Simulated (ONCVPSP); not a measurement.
# An ONCV potential for copper, from input to tests

Do these settings give a usable potential? It is generated, then checked for transferability, scattering, ghosts and hardness.

The numbers are computed with ONCVPSP 4.0.1.1 (patched build) (PBE, scalar-relativistic, spin-unpolarised reference atom).

### 1 Starting point

The settings as typed:

```json
{
 "element": "copper (Cu, Z = 29)",
 "type": "optimised norm-conserving Vanderbilt (ONCV)",
 "frozen core": "[Ne]",
 "valence charge": "19",
 "reference configuration": "3s2 3p6 3d10 4s1",
 "partial waves": "3s+4s: rc 1.40 bohr, ncon 4, nbas 8, qcut 8.3 1/bohr, 2 projectors; 3p: rc 0.75 bohr, ncon 3, nbas 6, qcut 11.1 1/bohr, 2 projectors, debl 1.6 Ha; 3d: rc 1.35 bohr, ncon 3, nbas 8, qcut 13.1 1/bohr, 3 projectors, debl 3.5 Ha",
 "local potential": "polynomial inside 0.50 bohr (lpopt 5, dvloc0 -1 Ha)",
 "core correction": "Teter function, fcfact 5.5, rcfact 1.1"
}
```

The nodes and maxima of the atom's own shells, from an earlier all-electron run, set the scale for the radii.

All-electron outer shells of the reference configuration (PBE, scalar-relativistic, ld1.x):

| shell | level (eV) | outermost node (bohr) | outermost maximum (bohr) |
| --- | --- | --- | --- |
| 2p | -916.98 | – | 0.16 |
| 3s | -114.70 | 0.29 | 0.61 |
| 3p | -72.14 | 0.26 | 0.62 |
| 3d | -5.04 | – | 0.60 |
| 4s | -4.61 | 0.89 | 2.27 |
| 4p | -0.70 | 0.97 | 3.65 |

### 2 Generating the potential

Cu.dat reads:

```
# ATOM AND REFERENCE CONFIGURATION
# atsym  z   nc   nv     iexc    psfile
  Cu 29.00    3    4        4      upf
#
#   n    l    f
    1    0    2.00
    2    0    2.00
    2    1    6.00
    3    0    2.00
    3    1    6.00
    3    2   10.00
    4    0    1.00
#
# PSEUDOPOTENTIAL AND OPTIMIZATION
# lmax
    2
#
#   l,   rc,      ep,       ncon, nbas, qcut
    0    1.40    0.00    4    8    8.30
    1    0.75    0.00    3    6   11.10
    2    1.35    0.00    3    8   13.10
#
# LOCAL POTENTIAL
# lloc, lpopt,  rc(5),   dvloc0
    4    5    0.50   -1.00
#
# VANDERBILT-KLEINMAN-BYLANDER PROJECTORs
# l, nproj, debl
    0    2    3.20
    1    2    1.60
    2    3    3.50
#
# MODEL CORE CHARGE
# icmod, fcfact, rcfact
    3    5.50    1.10
#
# LOG DERIVATIVE ANALYSIS
# epsh1, epsh2, depsh
   -6.00    5.00    0.04
#
# OUTPUT GRID
# rlmax, drl
    6.00    0.01
#
# TEST CONFIGURATIONS
# ncnf
    4
# nvcnf
#   n    l    f
    4
    3    0    2.00
    3    1    6.00
    3    2   10.00
    4    0    0.00
#
    4
    3    0    2.00
    3    1    6.00
    3    2    9.00
    4    0    0.00
#
    4
    3    0    2.00
    3    1    6.00
    3    2    8.00
    4    0    0.00
#
    5
    3    0    2.00
    3    1    6.00
    3    2    9.00
    4    0    1.00
    4    1    1.00
#
```

On the command line:

```console
oncvpsp.x < Cu.dat > Cu.out
```

The output, Cu.out (without the consistency checks and plot data):

```text
ONCVPSP  (Optimized Norm-Conservinng Vanderbilt PSeudopotential)
scalar-relativistic version 4.0.1.1, modified

#   n    l    f        energy (Ha)
    1    0    2.00    -3.2527452E+02
    2    0    2.00    -3.9045224E+01
    2    1    6.00    -3.3698282E+01
    3    0    2.00    -4.2152924E+00
    3    1    6.00    -2.6512387E+00
    3    2   10.00    -1.8516466E-01
    4    0    1.00    -1.6941097E-01

Reference configufation results
  iterations    31
  all-electron total energy (Ha)   -1.65484922D+03

Begin loop to  construct optimized pseudo wave functions
and semi-local pseudopoentials for all angular momenta

Calculating optimized projector #   1

 for l=   0

    Fraction of norm inside rc  0.981178
    Optimizing pswf for qcut=   8.31 a_B^-1,  ecut=  34.49 Ha
    Residual kinetic energy error=  1.05D-06 Ha

    Energy error per electron        Cutoff
         Ha          eV             Ha
         0.01000     0.27211       13.25
         0.00100     0.02721       16.97
         0.00010     0.00272       19.95
         0.00001     0.00027       23.73

Calculating optimized projector #   2

 for l=   0

    Fraction of norm inside rc  0.056748
    Optimizing pswf for qcut=   8.31 a_B^-1,  ecut=  34.49 Ha
    Residual kinetic energy error=  4.91D-06 Ha

    Energy error per electron        Cutoff
         Ha          eV             Ha
         0.01000     0.27211        8.75
         0.00100     0.02721       12.62
         0.00010     0.00272       22.44
         0.00001     0.00027       32.00

WARNING wellstate: negative energy specified for n= 4 l=  1
WARNING scattering state with energy  0.25000000
WARNING will be used for the first projector

   Wellstate for l =  1  n =  4
     eigenvalue =   0.2500
     asymptotic potential =   0.7500
     half-point radius =  3.6253

Calculating optimized projector #   1

 for l=   1

    Fraction of norm inside rc  0.561311
    Optimizing pswf for qcut=  11.08 a_B^-1,  ecut=  61.34 Ha
    Residual kinetic energy error=  4.84D-04 Ha

    Energy error per electron        Cutoff
         Ha          eV             Ha
         0.01000     0.27211       33.73
         0.00100     0.02721       43.08
         0.00010     0.00272      187.27

Calculating optimized projector #   2

 for l=   1

    Fraction of norm inside rc  0.029806
    Optimizing pswf for qcut=  11.08 a_B^-1,  ecut=  61.34 Ha
    Residual kinetic energy error=  4.15D-05 Ha

    Energy error per electron        Cutoff
         Ha          eV             Ha
         0.01000     0.27211       24.69
         0.00100     0.02721       34.37
         0.00010     0.00272       43.41
         0.00001     0.00027      121.81

   Wellstate for l =  2  n =  5
     eigenvalue =   3.3148
     asymptotic potential =   3.8148
     half-point radius =  2.7465

   Wellstate for l =  2  n =  6
     eigenvalue =   6.8148
     asymptotic potential =   7.3148
     half-point radius =  2.5869

Calculating optimized projector #   1

 for l=   2

    Fraction of norm inside rc  0.767557
    Optimizing pswf for qcut=  13.10 a_B^-1,  ecut=  85.80 Ha
    Residual kinetic energy error=  1.04D-05 Ha

    Energy error per electron        Cutoff
         Ha          eV             Ha
         0.01000     0.27211       50.53
         0.00100     0.02721       60.16
         0.00010     0.00272       68.27
         0.00001     0.00027       96.29

Calculating optimized projector #   2

 for l=   2

    Fraction of norm inside rc  0.117309
    Optimizing pswf for qcut=  13.10 a_B^-1,  ecut=  85.80 Ha
    Residual kinetic energy error=  4.57D-07 Ha

    Energy error per electron        Cutoff
         Ha          eV             Ha
         0.01000     0.27211       51.71
         0.00100     0.02721       62.74
         0.00010     0.00272       71.46
         0.00001     0.00027       78.10

Calculating optimized projector #   3

 for l=   2

    Fraction of norm inside rc  0.122818
    Optimizing pswf for qcut=  13.10 a_B^-1,  ecut=  85.80 Ha
    Residual kinetic energy error=  4.71D-06 Ha

    Energy error per electron        Cutoff
         Ha          eV             Ha
         0.01000     0.27211       58.01
         0.00100     0.02721       68.92
         0.00010     0.00272       77.23
         0.00001     0.00027       83.59

Construct Vanderbilt / Kleinmman-Bylander projectors

B matrix Hermiticity error, ll=   0
   1   2    4.1653E-04

  Orthonormal projector coefficients  2.9042E+01  2.2496E+00

B matrix Hermiticity error, ll=   1
   1   2    3.5254E-04

  Orthonormal projector coefficients  2.2789E+01  3.1343E+00

B matrix Hermiticity error, ll=   2
   1   2   -3.6709E-04
   1   3    4.6187E-04
   2   3    2.6417E-04

  Orthonormal projector coefficients  1.8094E+01 -5.1354E+00 -4.0200E+00

Model core correction analysis
  based on d2Exc/dn_idn_j

d2excae - all-electron derivatives

   -4.338144D-02   -4.014180D-02   -2.757816D-02   -1.541291D-03
   -4.014198D-02   -3.848482D-02   -2.725529D-02   -1.864240D-03
   -2.757852D-02   -2.725551D-02   -2.460790D-02   -7.274296D-03
   -1.541147D-03   -1.863896D-03   -7.272240D-03   -3.482237D-02

d2excps - pseudofunction derivatives with no core correction

   -5.920962D-02   -4.173164D-02   -2.737839D-02   -2.519377D-03
   -4.173407D-02   -3.959958D-02   -2.916906D-02   -1.968204D-03
   -2.737874D-02   -2.916923D-02   -2.575611D-02   -7.145246D-03
   -2.520094D-03   -1.967866D-03   -7.143188D-03   -3.487020D-02

rms 2nd derivative error    4.089097E-03

rmatch, rhocmatch    0.3606   65.9465

Teter function model core charge with specified parameters

d2excps - pseudofunction derivatives with core correction

   -4.434522D-02   -3.948849D-02   -2.734444D-02   -1.748204D-03
   -3.948860D-02   -3.891980D-02   -2.913723D-02   -1.854075D-03
   -2.734466D-02   -2.913740D-02   -2.577985D-02   -7.143055D-03
   -1.748069D-03   -1.853732D-03   -7.140997D-03   -3.483015D-02

rms 2nd derivative error    8.161704E-04

Pseudoatom total energy -193.598279

Diagnostic tests using Vanderbilt-Kleinman-Bylander pseudopotentials
  1 or more projectors used as specified by nproj input data

   l    rcore       rmatch      e in        delta e   norm test  slope test

   0   1.4020244   1.4445929  -4.2152924   0.0000052   1.0002305   1.0001991
   0   1.4020244   1.4445929  -0.1694110   0.0000025   1.0000278   1.0000215

   1   0.7526024   0.7754530  -2.6512387   0.0000185   1.0002235   1.0003802
   1   0.7526024   0.7754530   0.2500000   0.0001970   1.0005307   1.0005307

   2   1.3525947   1.3936624  -0.1851647  -0.0000076   1.0001372   1.0001375
   2   1.3525947   1.3936624   3.3148353   0.0000407   1.0002719   1.0002719
   2   1.3525947   1.3936624   6.8148353   0.0001034   1.0004072   1.0004072

 Testing for bound ghosts
   n   l    E NL Schr. Eq   E Basis Diag.   E Cutoff

   1   0       -4.215287       -4.215273    134.80
   2   0       -0.169408       -0.069444    134.80

   2   1       -2.651220       -2.642217    271.57

   3   2       -0.185172       -0.180064    242.31

 Testing for highly-localized positive-energy ghosts
       l    <radius>/rc     E Basis Diag.   E Cutoff

       0        0.826884        5.296349    134.80  WARNING - GHOST(+)

Test configuration 0

   n   l     f        eae           eps        diff
   1   0  2.0000 -325.27451999
   2   0  2.0000  -39.04522397
   2   1  6.0000  -33.69828223
   3   0  2.0000   -4.21529237   -4.21528716    5.21D-06
   3   1  6.0000   -2.65123870   -2.65122021    1.85D-05
   3   2 10.0000   -0.18516466   -0.18517229   -7.63D-06
   4   0  1.0000   -0.16941097   -0.16940846    2.51D-06

    Total energies and differences
      AE_ref= -1.65484922D+03  AE_tst= -1.65484922D+03  dif=  0.00D+00
      PS_ref= -1.93598279D+02  PS_tst= -1.93598279D+02  dif=  2.14D-11
      PSP excitation error= -2.14D-11

Test configuration 1

   n   l     f        eae           eps        diff
   1   0  2.0000 -325.59186900
   2   0  2.0000  -39.35290449
   2   1  6.0000  -34.00678728
   3   0  2.0000   -4.53200588   -4.53190363    1.02D-04
   3   1  6.0000   -2.96913099   -2.96868881    4.42D-04
   3   2 10.0000   -0.50194273   -0.50207876   -1.36D-04

    Total energies and differences
      AE_ref= -1.65484922D+03  AE_tst= -1.65454971D+03  dif=  3.00D-01
      PS_ref= -1.93598279D+02  PS_tst= -1.93298907D+02  dif=  2.99D-01
      PSP excitation error=  1.41D-04

Test configuration 2

   n   l     f        eae           eps        diff
   1   0  2.0000 -326.21755518
   2   0  2.0000  -39.99094519
   2   1  6.0000  -34.64342349
   3   0  2.0000   -5.15541721   -5.15574667   -3.29D-04
   3   1  6.0000   -3.58743895   -3.58746775   -2.88D-05
   3   2  9.0000   -1.08881248   -1.08845861    3.54D-04

    Total energies and differences
      AE_ref= -1.65484922D+03  AE_tst= -1.65376575D+03  dif=  1.08D+00
      PS_ref= -1.93598279D+02  PS_tst= -1.92514849D+02  dif=  1.08D+00
      PSP excitation error=  3.86D-05

Test configuration 3

psatom: WARNING lschvkbb convergence error n,l,iter=   3   2   3
ea(ii),et,emin,emax -1.851723E-01 -2.036895E-01 -2.036895E-01 -2.036895E-01
run_config: WARNING for fully non-local PS atom, stg. 1
 WARNING no output for configuration 4

Test configuration 4

   n   l     f        eae           eps        diff
   1   0  2.0000 -325.54362791
   2   0  2.0000  -39.33152064
   2   1  6.0000  -33.98272063
   3   0  2.0000   -4.48747822   -4.48705626    4.22D-04
   3   1  6.0000   -2.91886881   -2.91881160    5.72D-05
   3   2  9.0000   -0.42582113   -0.42482305    9.98D-04
   4   0  1.0000   -0.26246924   -0.26263173   -1.62D-04
   4   1  1.0000   -0.07749911   -0.07752863   -2.95D-05

    Total energies and differences
      AE_ref= -1.65484922D+03  AE_tst= -1.65459886D+03  dif=  2.50D-01
      PS_ref= -1.93598279D+02  PS_tst= -1.93348310D+02  dif=  2.50D-01
      PSP excitation error=  3.98D-04
```

Wall time 3.1 s (1 thread of AMD EPYC 9R45, shared host).

The projector energies used in the p channel were -2.651, 0.250 Ha; the program set a typed value aside.

All-electron and pseudo partial waves u(r) = r·R(r), from the program's wave files:

```tsv
r (bohr)	3d AE	3d PS
0.070	0.0456	0.0059
0.140	0.2062	0.0447
0.210	0.4151	0.1377
0.280	0.6109	0.2882
0.350	0.7657	0.4800
0.420	0.8736	0.6838
0.490	0.9383	0.8666
0.560	0.9677	1.0020
0.630	0.9704	1.0764
0.700	0.9546	1.0909
0.770	0.9266	1.0584
0.840	0.8910	0.9966
0.910	0.8514	0.9234
0.980	0.8099	0.8518
1.050	0.7680	0.7884
1.120	0.7269	0.7347
1.190	0.6871	0.6891
1.260	0.6489	0.6491
1.330	0.6127	0.6126
1.400	0.5784	0.5783
1.470	0.5460	0.5459
1.540	0.5156	0.5155
1.610	0.4870	0.4870
1.680	0.4602	0.4602
1.750	0.4351	0.4351
1.820	0.4116	0.4115
```

Densities times 4π (e/bohr³); a dash where the program caps the true core:

```tsv
r (bohr)	pseudo valence	true core	model core
0.070	25.3	–	328.6
0.210	40.96	–	145.7
0.350	64.47	79.23	24.43
0.490	73.48	6.623	0.8414
0.630	59.23	0.5131	0.005229
0.770	36.02	0.03912	0.0002157
0.910	18.95	0.003017	0.0002207
1.050	9.779	0.000236	3.133e-05
1.190	5.306	1.877e-05	8.223e-08
1.330	3.064	1.563e-06	0
1.470	1.868	1e-07	0
1.610	1.196	0	0
1.750	0.8021	0	0
```

### 3 Transferability, from the output's test configurations

1 test gave no usable energy difference (3s2 3p6 3d8 4s0).

The tests as a table, with energies relative to 3s2 3p6 3d10 4s1.

| valence configuration | charge | ΔE all-electron (eV) | error AE − PS (meV) |
| --- | --- | --- | --- |
| 3s2 3p6 3d10 4s0 | +1 | 8.150 | +3.8 |
| 3s2 3p6 3d9 4s0 | +2 | 29.483 | +1.1 |
| 3s2 3p6 3d9 4s1 4p1 | 0 | 6.813 | +11 |

### 4 Logarithmic derivatives

Taken from the files of the generation run. The phase is arctan(r·R′/R) of the radial function R, unwrapped, with energies in Ha. A pole is an energy at which the radial function vanishes at the test radius. The pseudo phase is shifted by a multiple of π to meet the all-electron one at the reference energy. Levels narrower than the energy grid can be missing from the poles. The last column is the largest difference on the grid between −0.5 and +0.5 Ha.

| channel | radius (bohr) | reference (Ha) | poles AE | poles PS | window around the reference with phases within 0.05 rad (Ha) | largest difference near zero (rad) |
| --- | --- | --- | --- | --- | --- | --- |
| s | 1.42 | -0.17 | -3.97 | -3.97 | below 5.0 | 0.000 |
| p | 0.76 | -2.65 | none | none | the whole range | 0.000 |
| d | 1.37 | -0.19 | 0.51 | 0.51 | the whole range | 0.000 |

Phases (rad) along the scan:

```tsv
E (Ha)	s AE	s PS	d AE	d PS
-5.96	1.212	1.212	1.309	1.309
-5.40	1.122	1.122	1.292	1.292
-4.84	0.797	0.797	1.272	1.272
-4.28	-1.249	-1.249	1.247	1.247
-3.72	-1.675	-1.675	1.215	1.215
-3.16	-1.792	-1.792	1.171	1.171
-2.60	-1.869	-1.869	1.108	1.108
-2.04	-1.944	-1.944	1.003	1.003
-1.48	-2.035	-2.035	0.792	0.793
-0.92	-2.163	-2.163	0.214	0.214
-0.36	-2.365	-2.365	-0.903	-0.903
0.20	-2.711	-2.711	-1.430	-1.430
0.76	-3.242	-3.243	-1.654	-1.654
1.32	-3.764	-3.768	-1.809	-1.809
1.88	-4.098	-4.103	-1.970	-1.970
2.44	-4.291	-4.298	-2.199	-2.199
3.00	-4.410	-4.419	-2.607	-2.607
3.56	-4.491	-4.503	-3.278	-3.278
4.12	-4.549	-4.567	-3.865	-3.865
4.68	-4.593	-4.626	-4.180	-4.180
```

### 5 Convergence and ghost test

From the same output: the cutoffs (Ha) at which the residual kinetic energy of the hardest occupied pseudo-wave falls to 1 and 0.1 mHa per electron are 60 Ha and 187 Ha.

The program's own ghost test: no bound ghost flagged; GHOST(+) flagged for s at 144.1 eV.

Cutoff (Ha) at which the first wave of each channel reaches a given error (Ha per electron):

```tsv
error	s	p	d
1.0e-02	13.3	33.7	50.5
3.2e-03	15.3	38.0	55.6
1.0e-03	17.0	43.1	60.2
3.2e-04	18.6	98.4	64.2
1.0e-04	20.0	187.3	68.3
3.2e-05	21.3	227.8	73.1
```

### 6 Summary of results

```
                                                quantity                                               value
  cutoffs for 1 and 0.1 mHa per electron, occupied waves                                    60 Ha and 187 Ha
                                            bound ghosts                                          none found
                                          GHOST(+) flags                                         s at 144 eV
                            largest test error (AE − PS)  +11 meV, for 3s2 3p6 3d9 4s1 4p1 (1 test unsolved)
largest phase difference near zero energy, channels read                                           0.000 rad
 rms error of d²Exc/dn², without and with the model core                                   4.09 and 0.82 mHa
                 projector energies reset by the program                                 p: -2.651, 0.250 Ha
```

**Reading.** By total energies transferability is good where solved: the largest error is 11 meV on 6.8 eV, for 3s2 3p6 3d9 4s1 4p1. Of the tests 1 gave no usable energy difference, which is a warning in itself. By its cutoff, 60 Ha for the looser tolerance, it is hard. The tighter tolerance needs 187 Ha, and converged work needs a cutoff nearer that. At the looser tolerance the 3d wave is the slowest; 3p needs 43 Ha. The program's ghost test flags no bound state. Near zero energy the phases of the channels with partial waves agree within 0.001 rad. The program also flags highly localised states, GHOST(+) (s). These are tests on the free atom; a crystal test is still owed.
